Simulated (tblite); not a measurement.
**GFN2-xTB run of Cu3H3O3 ((CuOH)3 ring)**

Aim: the energy change on altering one bond length of Cu3H3O3 ((CuOH)3 ring) at GFN2-xTB, from 2 runs. Input form: a Python script.

The results are computed with tblite 0.8.0.

3 further runs of the same task are left out: 3 set aside as unsound or not needed.

**1. The molecule**

Cu3H3O3: 9 atoms, total charge 0, spin state singlet. Geometry: a GFN2-xTB relaxation, a rough one for these elements and not checked as a minimum.

Bond lengths: Cu1–O2 1.902 Å, Cu1–Cu3 2.449 Å, O2–Cu3 1.900 Å, Cu3–O4 1.901 Å, Cu1–Cu5 2.455 Å, Cu3–Cu5 2.448 Å, O4–Cu5 1.893 Å, Cu1–O6 1.902 Å, Cu5–O6 1.893 Å, O2–H7 0.958 Å, O4–H8 0.958 Å, O6–H9 0.958 Å. Some angles: Cu1–O2–Cu3 80.2°, O2–Cu1–Cu3 49.8°, O2–Cu1–Cu5 109.7°, O2–Cu1–O6 158.5°, Cu3–Cu1–Cu5 59.9°, Cu3–Cu1–O6 109.4°, Cu5–Cu1–O6 49.5°, Cu1–Cu3–O2 49.9°, Cu1–Cu3–O4 109.7°, Cu1–Cu3–Cu5 60.2°.

**2. Energy and one-electron properties at GFN2-xTB**

File script.py:

```python
import json
import numpy as np
from tblite.interface import Calculator

symbols = ["Cu", "O", "Cu", "O", "Cu", "O", "H", "H", "H"]
numbers = np.array([29, 8, 29, 8, 29, 8, 1, 1, 1])
positions = np.array([
    [-0.025640, 1.155560, -0.825190],
    [1.736830, 0.533930, -1.179400],
    [1.177040, -0.779480, 0.073860],
    [0.069570, -1.705870, 1.310150],
    [-1.064750, -0.246390, 0.901270],
    [-1.686030, 1.343770, 0.083390],
    [1.795380, 0.158890, -2.059510],
    [0.418510, -1.618540, 2.198520],
    [-2.420910, 1.158130, -0.503100],
]) / 0.52917721  # angstrom to bohr

tb = Calculator("GFN2-xTB", numbers, positions, charge=0, uhf=0)
tb.set("verbosity", 0)
tb.add("bond-orders")
tb.add("molecular-multipoles")
wfn = tb.singlepoint()

thr = 0.3
print(f"total energy: {wfn.get('energy') * 27.211386:.8f} eV")
eps = np.atleast_2d(wfn.get("orbital-energies")) * 27.211386
occ = np.atleast_2d(wfn.get("orbital-occupations"))
filled = occ.sum(axis=0) if eps.shape[0] == 1 else occ[0]
homo = np.nonzero(filled > 0.5)[0].max()
print("  MO   occupation   energy/eV")
for i in range(max(0, homo - 4), min(eps.shape[1], homo + 5)):
    print(f"{i + 1:4d} {filled[i]:10.4f} {eps[0, i]:12.4f}")
mu = wfn.get("dipole") * 2.541746
print(f"Dipole moment: {np.linalg.norm(mu):.4f} D, components " + " ".join(f"{c:.4f}" for c in mu))
q = wfn.get("charges")
print("atom     charge    atomic energy/Eh")
for i, (s, e) in enumerate(zip(symbols, wfn.get("energies"))):
    print(f"{s:<2}{i + 1:<3} {q[i]:9.4f} {e:14.6f}")
bo = wfn.get("bond-orders")
bo = bo[..., 0] if bo.ndim == 3 else bo
print("Wiberg-Mayer bond orders above {}:".format(thr))
for i in range(len(symbols)):
    for k in range(i):
        if bo[i, k] > thr:
            print(f"  {symbols[k]}{k + 1}-{symbols[i]}{i + 1}  {bo[i, k]:.3f}")
print("traceless quadrupole (xx xy yy xz yz zz, e bohr^2):", np.round(wfn.get("quadrupole"), 4))
out = {k: np.asarray(wfn.get(k)).tolist() for k in ("energy", "gradient", "charges", "dipole", "orbital-energies", "orbital-occupations", "bond-orders", "energies", "quadrupole")}
out.update(symbols=symbols, positions=(positions * 0.529177210903).tolist())
json.dump(out, open("results.json", "w"))
```

Launch:

```console
$ python script.py
```

Log:

```text
total energy: -694.46558471 eV
  MO   occupation   energy/eV
  23     2.0000      -9.9023
  24     2.0000      -9.8920
  25     2.0000      -9.7889
  26     2.0000      -9.2796
  27     2.0000      -9.2778
  28     0.0000      -4.4996
  29     0.0000      -1.6439
  30     0.0000      -1.6054
  31     0.0000      -0.7631
Dipole moment: 1.3199 D, components -0.5262 -0.7520 -0.9486
atom     charge    atomic energy/Eh
Cu1      0.3251      -3.859700
O 2     -0.5997      -4.206542
Cu3      0.3263      -3.859011
O 4     -0.6005      -4.207432
Cu5      0.3278      -3.858820
O 6     -0.5997      -4.206834
H 7      0.2732      -0.440984
H 8      0.2741      -0.440993
H 9      0.2735      -0.440823
Wiberg-Mayer bond orders above 0.3:
  Cu1-O2  0.525
  O2-Cu3  0.525
  Cu3-O4  0.524
  O4-Cu5  0.528
  Cu1-O6  0.524
  Cu5-O6  0.528
  O2-H7  0.907
  O4-H8  0.906
  O6-H9  0.906
traceless quadrupole (xx xy yy xz yz zz, e bohr^2): [-0.9984 -2.1885 -8.796   9.5308  2.3413  9.7945]
```

Run time: 0.16 s. Hardware: 1 thread of Intel Xeon Platinum 8259CL at 2.50GHz (Skylake/Cascade Lake), shared host.

Atomic charges (e):

```
atom  Mulliken
 Cu1    +0.325
  O2    -0.600
 Cu3    +0.326
  O4    -0.601
 Cu5    +0.328
  O6    -0.600
  H7    +0.273
  H8    +0.274
  H9    +0.273
```

**3. The distorted shape at the same level**

File script.py:

```python
"""GFN2-xTB single point with population analysis"""
import json
import numpy as np
from tblite.interface import Calculator

symbols = ["Cu", "O", "Cu", "O", "Cu", "O", "H", "H", "H"]
numbers = np.array([29, 8, 29, 8, 29, 8, 1, 1, 1])
positions = np.array([  # bohr
    [-0.048453, 2.183692, -1.559383],
    [3.282133, 1.008981, -2.228743],
    [2.224283, -1.473004, 0.139575],
    [0.131468, -3.223627, 2.475825],
    [-2.012086, -0.465610, 1.703153],
    [-3.186135, 2.539357, 0.157584],
    [3.392776, 0.300259, -3.891910],
    [0.790869, -3.058597, 4.154601],
    [-4.436656, 2.223459, -0.840425],
])

calculator = Calculator("GFN2-xTB", numbers, positions, charge=0, uhf=0)
calculator.add("bond-orders")
calculator.add("molecular-multipoles")
res = calculator.singlepoint()

thr = 0.3
print(f"E(total): {res.get('energy') * 2625.4996:.8f} kJ/mol")
eps = np.atleast_2d(res.get("orbital-energies")) * 27.211386
occ = np.atleast_2d(res.get("orbital-occupations"))
filled = occ.sum(axis=0) if eps.shape[0] == 1 else occ[0]
homo = np.nonzero(filled > 0.5)[0].max()
print("  MO   occupation   energy/eV")
for i in range(max(0, homo - 4), min(eps.shape[1], homo + 5)):
    print(f"{i + 1:4d} {filled[i]:10.4f} {eps[0, i]:12.4f}")
mu = res.get("dipole") * 2.541746
print(f"Dipole moment: {np.linalg.norm(mu):.4f} D, components " + " ".join(f"{c:.4f}" for c in mu))
q = res.get("charges")
print("atom     charge    atomic energy/Eh")
for i, (s, e) in enumerate(zip(symbols, res.get("energies"))):
    print(f"{s:<2}{i + 1:<3} {q[i]:9.4f} {e:14.6f}")
bo = res.get("bond-orders")
bo = bo[..., 0] if bo.ndim == 3 else bo
print("Bond orders above {}:".format(thr))
for i in range(len(symbols)):
    for k in range(i):
        if bo[i, k] > thr:
            print(f"  {symbols[k]}{k + 1}-{symbols[i]}{i + 1}  {bo[i, k]:.3f}")
print("traceless quadrupole (xx xy yy xz yz zz, e bohr^2):", np.round(res.get("quadrupole"), 4))
out = {k: np.asarray(res.get(k)).tolist() for k in ("energy", "gradient", "charges", "dipole", "orbital-energies", "orbital-occupations", "bond-orders", "energies", "quadrupole")}
out.update(symbols=symbols, positions=(positions * 0.529177210903).tolist())
json.dump(out, open("results.json", "w"))
```

Launch:

```console
$ python script.py
```

Log:

```text
------------------------------------------------------------
  cycle        total energy    energy error   density error
------------------------------------------------------------
      1     -25.38277960146  -2.5465172E+01   3.1951536E-01
      2     -25.48622502700  -1.0344543E-01   1.3464564E-01
      3     -25.51082474065  -2.4599714E-02   4.5470490E-02
      4     -25.51038262933   4.4211132E-04   1.7407775E-02
      5     -25.51111483440  -7.3220507E-04   4.5743044E-03
      6     -25.51113836326  -2.3528864E-05   2.4026152E-03
      7     -25.51115441716  -1.6053898E-05   7.4619666E-04
      8     -25.51115476491  -3.4775528E-07   4.9315021E-04
      9     -25.51115515729  -3.9237995E-07   1.4051597E-04
     10     -25.51115517815  -2.0854131E-08   6.1445039E-05
     11     -25.51115518169  -3.5406380E-09   2.0653156E-05
     12     -25.51115518201  -3.2195402E-10   8.9609617E-06
------------------------------------------------------------

 total:                                   0.010 sec
E(total): -66979.52772590 kJ/mol
  MO   occupation   energy/eV
  23     2.0000      -9.9095
  24     2.0000      -9.9011
  25     2.0000      -9.7998
  26     2.0000      -9.2948
  27     2.0000      -9.2842
  28     0.0000      -4.4446
  29     0.0000      -1.6506
  30     0.0000      -1.5838
  31     0.0000      -0.7488
Dipole moment: 1.2798 D, components -0.5184 -0.7216 -0.9211
atom     charge    atomic energy/Eh
Cu1      0.3270      -3.857558
O 2     -0.6005      -4.207017
Cu3      0.3257      -3.859591
O 4     -0.6013      -4.207870
Cu5      0.3298      -3.856556
O 6     -0.6107      -4.199990
H 7      0.2731      -0.441011
H 8      0.2738      -0.441089
H 9      0.2830      -0.440474
Bond orders above 0.3:
  Cu1-O2  0.523
  O2-Cu3  0.526
  Cu3-O4  0.524
  O4-Cu5  0.526
  Cu1-O6  0.521
  Cu5-O6  0.525
  O2-H7  0.907
  O4-H8  0.906
  O6-H9  0.905
traceless quadrupole (xx xy yy xz yz zz, e bohr^2): [-1.1067 -2.3171 -8.6573  9.1415  2.3702  9.764 ]
```

Run time: 0.18 s. Hardware: 1 thread of Intel Xeon Platinum 8259CL at 2.50GHz (Skylake/Cascade Lake), shared host.

Atomic charges (e):

```
atom  Mulliken
 Cu1    +0.327
  O2    -0.600
 Cu3    +0.326
  O4    -0.601
 Cu5    +0.330
  O6    -0.611
  H7    +0.273
  H8    +0.274
  H9    +0.283
```

**4. Summary of results**

Level: GFN2-xTB.

| quantity | value |
| --- | --- |
| first shape: total energy | -25.52114 Eh |
| first shape: dipole moment | 1.32 D |
| first shape: HOMO energy | -9.28 eV |
| first shape: LUMO energy | -4.50 eV |
| first shape: HOMO–LUMO gap | 4.78 eV |
| first shape: largest force on an atom | 0.024 eV/Å |
| distorted shape: total energy | -25.51116 Eh |
| distorted shape: dipole moment | 1.28 D |
| distorted shape: HOMO energy | -9.28 eV |
| distorted shape: LUMO energy | -4.44 eV |
| distorted shape: HOMO–LUMO gap | 4.84 eV |
| distorted shape: largest force on an atom | 6.501 eV/Å |
| energy change with the O6–H9 bond shortened from 0.958 to 0.863 Å | 0.272 eV |

What this shows: With the O6–H9 bond shortened from 0.958 to 0.863 Å the energy rises by 0.27 eV (6.3 kcal/mol). Mulliken charges (distorted shape) run from -0.61 on O6 to +0.33 on Cu5.
